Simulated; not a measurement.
# Mo4H2CS8Cl2: the cost of one run

Method: DFT PBE+D3(BJ), scalar-relativistic, plane waves, PAW.

3 further runs of the same task are left out: 3 set aside as unsound or not needed.

## Step 1: Starting point

The structure is hexagonal, space group P-6m2 (No. 187). The conventional cell has a = 3.153 Å, b = 3.153 Å, c = 19.127 Å, α = 90.00°, β = 90.00°, γ = 120.00°. S (site symmetry 3m) has 3 Mo at 2.40 Å as nearest neighbours. Around Mo (site symmetry -6m2) lie 6 S at 2.40 Å.

As a file:

```cif
data_structure
_symmetry_space_group_name_H-M 'P-6m2'
_symmetry_Int_Tables_number 187
_cell_length_a 3.1529
_cell_length_b 3.1529
_cell_length_c 19.1272
_cell_angle_alpha 90.000
_cell_angle_beta 90.000
_cell_angle_gamma 120.000
_cell_volume 164.67
loop_
_atom_site_label
_atom_site_type_symbol
_atom_site_symmetry_multiplicity
_atom_site_Wyckoff_symbol
_atom_site_fract_x
_atom_site_fract_y
_atom_site_fract_z
_atom_site_occupancy
S1 S 2 h 0.33333 0.66667 0.91802 1
Mo1 Mo 1 e 0.66667 0.33333 0.00000 1
```

Planes are indexed in the bulk's conventional cell (R3m (No. 160)), a = 3.153 Å, b = 3.153 Å, c = 17.990 Å, α = 90.00°, β = 90.00°, γ = 120.00°.

It is a (001) slab, 3.1 Å thick as cut, with 16 Å of vacuum, in a 2×2 surface cell; its outer planes are S (top) and S (bottom). An earlier relaxation, lower half held, gave -27055.0582 eV, gap on the mesh 1.78 eV, ionisation potential 5.92 eV, electron affinity 4.14 eV.

## Step 2: CH2Cl2, flat, over a hollow (nearest S) site

Input file input.yaml:

```yaml
crystal:
  lattice:
    - [6.3058975141, 0.0, 0.0]
    - [-3.1529487571, 5.4610674409, 0.0]
    - [0.0, 0.0, 22.9388324035]
  atoms:
    - { symbol: S, position: [0.6666666667, 0.3333333333, 0.3487535834] }
    - { symbol: S, position: [0.6666666667, 0.8333333333, 0.3487535834] }
    - { symbol: S, position: [0.1666666667, 0.3333333333, 0.3487535834] }
    - { symbol: S, position: [0.1666666667, 0.8333333333, 0.3487535834] }
    - { symbol: Mo, position: [0.3333333333, 0.1666666667, 0.417109212] }
    - { symbol: Mo, position: [0.3333333333, 0.6666666667, 0.417109212] }
    - { symbol: Mo, position: [0.8333333333, 0.1666666667, 0.417109212] }
    - { symbol: Mo, position: [0.8333333333, 0.6666666667, 0.417109212] }
    - { symbol: S, position: [0.6666666667, 0.3333333333, 0.4854640779] }
    - { symbol: S, position: [0.6666666667, 0.8333333333, 0.4854640779] }
    - { symbol: S, position: [0.1666666667, 0.3333333333, 0.4854640779] }
    - { symbol: S, position: [0.1666666667, 0.8333333333, 0.4854640779] }
    - { symbol: Cl, position: [-0.0030542741, -0.3520686741, 0.5868554635] }
    - { symbol: C, position: [0.076358661, -0.0389157014, 0.5868554635] }
    - { symbol: Cl, position: [0.4005107765, 0.1494755022, 0.5868554635] }
    - { symbol: H, position: [0.0, 0.0, 0.547367839] }
    - { symbol: H, position: [0.0, 0.0, 0.626343088] }
basis:
  ecutwfc: 420
kpoints:
  mp_grid: { grid: [3, 3, 1] }
hamiltonian:
  xc: pbe
  dispersion: d3bj
scf:
  occupations: { method: gaussian, width: 0.05 }
output:
  forces: true
  eigenvalues: true
relax:
  adjacent_minimum: "off"
  f_tol: 0.04
  max_steps: 100
  constraints: [{ sites: [0, 1, 2, 3] }]
efield:
  axis: 3
  dipole_correction: true
  ramp_width: 0.04
```

Launch:

```bash
> dft run input.yaml --threads 4 --pin off --max-ram 10240MiB --backend cpu --events-out ev --progress --plain --runs-dir out
```

What time and memory should one allow on 4 threads of Arm Neoverse V2, shared host?

About 87 s, with a peak of 1.6 GiB.
